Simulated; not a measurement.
I need a rigid torsion scan of CH6OSb2, SMILES [CH3][Sb]([OH])[SbH2]. Use the program through its Python package. Level of theory (for the species named): PBE0, def2-SVP basis, multiplicity 1.

```xyz
10

C    -1.0177    0.1096   -0.9629
Sb   -0.7729   -0.8069    0.9410
O     0.5023   -2.1305    0.1321
Sb    1.3805    0.9847    1.6109
H    -1.7314   -0.4799   -1.6183
H    -1.5315    1.1655   -0.8218
H    -0.0635    0.2806   -1.4832
H     1.0595   -2.4832    0.9195
H     0.2972    2.3810    1.2821
H     1.9604    0.9280    0.0036
```

Script `ch6osb2_torsion.py`:
```python
import dft as az
from ase import Atoms

params = {
    "basis_set": "def2-SVP",
    "xc": "pbe0",
    "force_tol": 0.02,
}

atoms = Atoms(["C", "Sb", "O", "Sb", "H", "H", "H", "H", "H", "H"], positions=[
    (-1.0177, 0.1096, -0.9629),
    (-0.7729, -0.8069, 0.941),
    (0.5023, -2.1305, 0.1321),
    (1.3805, 0.9847, 1.6109),
    (-1.7314, -0.4799, -1.6183),
    (-1.5315, 1.1655, -0.8218),
    (-0.0635, 0.2806, -1.4832),
    (1.0595, -2.4832, 0.9195),
    (0.2972, 2.381, 1.2821),
    (1.9604, 0.928, 0.0036),
])

first = (
    az.Crystal.molecule_from_ase(atoms).calculation()
    .basis(gaussian=params["basis_set"])
    .functional(params["xc"])
    .relax(force_tolerance=params["force_tol"], max_steps=80)
)
atoms.positions = first.run().report["positions_ang"]

start = atoms.get_dihedral(0, 1, 2, 7)
energies = {}
for turn in range(0, 360, 40):
    turned = atoms.copy()
    turned.set_dihedral(0, 1, 2, 7, start + turn, indices=[2, 7])
    setup = (
        az.Crystal.molecule_from_ase(turned).calculation()
        .basis(gaussian=params["basis_set"])
        .functional(params["xc"])
    )
    energies[round((start + turn) % 360)] = setup.run().report["free_energy_ev"]
floor = min(energies.values())
print("dihedral C0-Sb1-O2-H7 (deg)   E - E(min) (kcal/mol)")
for angle, e in sorted(energies.items()):
    print(f"{angle:8d} {23.060548 * (e - floor):14.3f}  " + "#" * int(30 * (e - floor) / max(max(energies.values()) - floor, 1e-9)))
```

`python ch6osb2_torsion.py` gives:
```text
dihedral C0-Sb1-O2-H7 (deg)   E - E(min) (kcal/mol)
       3          2.033  ########################
      43          1.602  ###################
      83          2.134  #########################
     123          1.884  ######################
     163          0.656  #######
     203          0.000
     243          0.708  ########
     283          2.000  ########################
     323          2.476  ##############################
```

Reading the output:
- The scan is rigid and the energies are electronic, in a modest basis. With rigid groups the curve can differ much from the relaxed path, the start wasn't checked as a minimum of this torsion, and equivalent turns needn't return to the same energy.
- def2 sets replace the cores of elements past krypton by effective core potentials.
- It ran for 3.3 min on 1 thread of Arm Neoverse V2, with other jobs on the host, peak memory 0.37 GiB.
